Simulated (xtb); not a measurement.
# GFN2-xTB run of SiH2BrF (SMILES F[SiH2]Br)

Aim: the energy change on altering one bond length of SiH2BrF at GFN2-xTB, from 2 runs. 

The results are computed with xtb 6.7.1.

14 further runs of the same task are left out: 1 for a known fault of the program, 13 set aside as unsound or not needed.

## Step 1: The structure to begin with

SiH2BrF has 5 atoms, charge 0, and is taken as a singlet. SMILES: `F[SiH2]Br`. The coordinates come from a GFN2-xTB relaxation.

Bond lengths: F1–Si2 1.597 Å, Si2–Br3 2.193 Å, Si2–H4 1.444 Å, Si2–H5 1.444 Å. Angles: F1–Si2–Br3 105.7°, F1–Si2–H4 106.8°, F1–Si2–H5 106.8°, Br3–Si2–H4 108.7°, Br3–Si2–H5 108.7°, H4–Si2–H5 119.4°.

## Step 2: Energy and forces at GFN2-xTB

The input, coord:

```
$coord angs
    -0.3095400    -0.2281000     1.5266400  F
     0.1486100    -0.1124000     0.0006400  Si
    -1.2813200     1.2540200    -0.9475600  Br
    -0.0089600    -1.4237200    -0.5823800  H
     1.4512100     0.5102000     0.0026500  H
$end
```

Launch:

```sh
$ xtb coord -c 0 --gfn2 --grad > run.log
```

Log:

```text
* xtb version 6.7.1
[...]
          :  # basis functions                  26          :
[...]
          :  # electrons                        20          :
[...]
          :  Hamiltonian                  GFN2-xTB          :
[...]
          :  net charge                          0          :
          :  unpaired electrons                  0          :
[...]
   *** convergence criteria satisfied after 16 iterations ***
[...]
         ::                     SUMMARY                     ::
         :::::::::::::::::::::::::::::::::::::::::::::::::::::
         :: total energy             -11.679722108490 Eh    ::
         :: gradient norm              0.000072413420 Eh/a0 ::
         :: HOMO-LUMO gap              5.899271172901 eV    ::
         ::.................................................::
         :: SCC energy               -11.723279264343 Eh    ::
         :: -> isotropic ES            0.030494466103 Eh    ::
         :: -> anisotropic ES         -0.003127469500 Eh    ::
         :: -> anisotropic XC         -0.015735579417 Eh    ::
         :: -> dispersion             -0.002605964532 Eh    ::
         :: repulsion energy           0.043557155853 Eh    ::
         :: add. restraining           0.000000000000 Eh    ::
         :: total charge              -0.000000000000 e     ::
         :::::::::::::::::::::::::::::::::::::::::::::::::::::
[...]
        10        2.0000           -0.4374117             -11.9026 (HOMO)
        11                         -0.2206175              -6.0033 (LUMO)
[...]
     #   Z          covCN         q      C6AA      α(0)
     1   9 F        0.706    -0.262    11.910     4.075
     2  14 Si       3.380     0.567   106.990    20.466
     3  35 Br       0.830    -0.172   189.530    22.196
     4   1 H        0.923    -0.066     4.518     3.324
     5   1 H        0.923    -0.066     4.518     3.324
[...]
     #   Z sym  total        # sym  WBO       # sym  WBO       # sym  WBO
 ---------------------------------------------------------------------------
     1   9 F    1.211 --     2 Si   1.119
     2  14 Si   4.033 --     3 Br   1.148     1 F    1.119     4 H    0.883
                             5 H    0.883
     3  35 Br   1.262 --     2 Si   1.148
     4   1 H    0.996 --     2 Si   0.883
     5   1 H    0.996 --     2 Si   0.883
 ---------------------------------------------------------------------------
[...]
molecular dipole:
                 x           y           z       tot (Debye)
 q only:        0.547      -0.299      -0.376
   full:        1.474      -1.184       0.235       4.843
molecular quadrupole (traceless):
[...]
          | TOTAL ENERGY              -11.679722108490 Eh   |
          | GRADIENT NORM               0.000072413420 Eh/α |
          | HOMO-LUMO GAP               5.899271172901 eV   |
           -------------------------------------------------
[...]
```

Standard error:

```text
normal termination of xtb
```

It took 0.034 s on 1 thread of Intel Xeon Platinum 8488C (Sapphire Rapids), shared host.

## Step 3: The distorted shape

The input, input.inp:

```
$chrg 0
$spin 0
$end
```

The input, in.coord:

```
$coord angs
    -0.6760670    -0.3206620     2.7474630  F
     0.1486100    -0.1124000     0.0006400  Si
    -1.2813200     1.2540200    -0.9475600  Br
    -0.0089600    -1.4237200    -0.5823800  H
     1.4512100     0.5102000     0.0026500  H
$end
```

Launch:

```sh
$ xtb in.coord -I input.inp --grad --gfn 2 | tee xtb.out
```

Log, shortened:

```text
* xtb version 6.7.1
[...]
          :  # basis functions                  26          :
[...]
          :  # electrons                        20          :
[...]
          :  Hamiltonian                  GFN2-xTB          :
[...]
          :  net charge                          0          :
          :  unpaired electrons                  0          :
[...]
   *** convergence criteria satisfied after 28 iterations ***
[...]
         ::                     SUMMARY                     ::
         :::::::::::::::::::::::::::::::::::::::::::::::::::::
         :: total energy             -11.544764728931 Eh    ::
         :: gradient norm              0.048216511511 Eh/a0 ::
         :: HOMO-LUMO gap              0.862750542360 eV    ::
         ::.................................................::
         :: SCC energy               -11.575549319634 Eh    ::
         :: -> isotropic ES            0.079896868998 Eh    ::
         :: -> anisotropic ES         -0.006466981984 Eh    ::
         :: -> anisotropic XC         -0.011623027880 Eh    ::
         :: -> dispersion             -0.002525926787 Eh    ::
         :: repulsion energy           0.030784590703 Eh    ::
         :: add. restraining           0.000000000000 Eh    ::
         :: total charge              -0.000000000003 e     ::
         :::::::::::::::::::::::::::::::::::::::::::::::::::::
[...]
        10        2.0000           -0.3833714             -10.4321 (HOMO)
        11        0.0000           -0.3516659              -9.5693 (LUMO)
[...]
molecular dipole:
                 x           y           z       tot (Debye)
 q only:        0.957       0.038      -2.513
   full:        1.821      -0.843      -1.757       6.779
molecular quadrupole (traceless):
[...]
          | TOTAL ENERGY              -11.544764728931 Eh   |
          | GRADIENT NORM               0.048216511511 Eh/α |
          | HOMO-LUMO GAP               0.862750542360 eV   |
           -------------------------------------------------
[...]
```

Standard error:

```text
normal termination of xtb
```

Wall time 0.034 s (1 thread of Intel Xeon Platinum 8488C (Sapphire Rapids), shared host).

## Step 4: Results

Level: GFN2-xTB.

| quantity | value |
| --- | --- |
| first shape: total energy | -11.67972 Eh |
| first shape: dipole moment | 4.84 D |
| first shape: HOMO energy | -11.90 eV |
| first shape: LUMO energy | -6.00 eV |
| first shape: HOMO–LUMO gap | 5.90 eV |
| first shape: dispersion energy | -6.84 kJ/mol |
| first shape: largest force on an atom | 0.003 eV/Å |
| first shape: mean polarisability (D4 model) | 53.4 bohr³ |
| distorted shape: total energy | -11.54476 Eh |
| distorted shape: dipole moment | 6.78 D |
| distorted shape: HOMO energy | -10.43 eV |
| distorted shape: LUMO energy | -9.57 eV |
| distorted shape: HOMO–LUMO gap | 0.86 eV |
| distorted shape: dispersion energy | -6.63 kJ/mol |
| distorted shape: largest force on an atom | 2.048 eV/Å |
| distorted shape: mean polarisability (D4 model) | 60.8 bohr³ |
| energy change with the F1–Si2 bond stretched from 1.597 to 2.876 Å | 3.672 eV |

What this shows: With the F1–Si2 bond stretched from 1.597 to 2.876 Å the energy rises by 3.67 eV (85 kcal/mol). Mulliken charges (first shape) run from -0.26 on F1 to +0.57 on Si2. Mulliken charges (distorted shape) run from -0.50 on F1 to +0.56 on Si2.
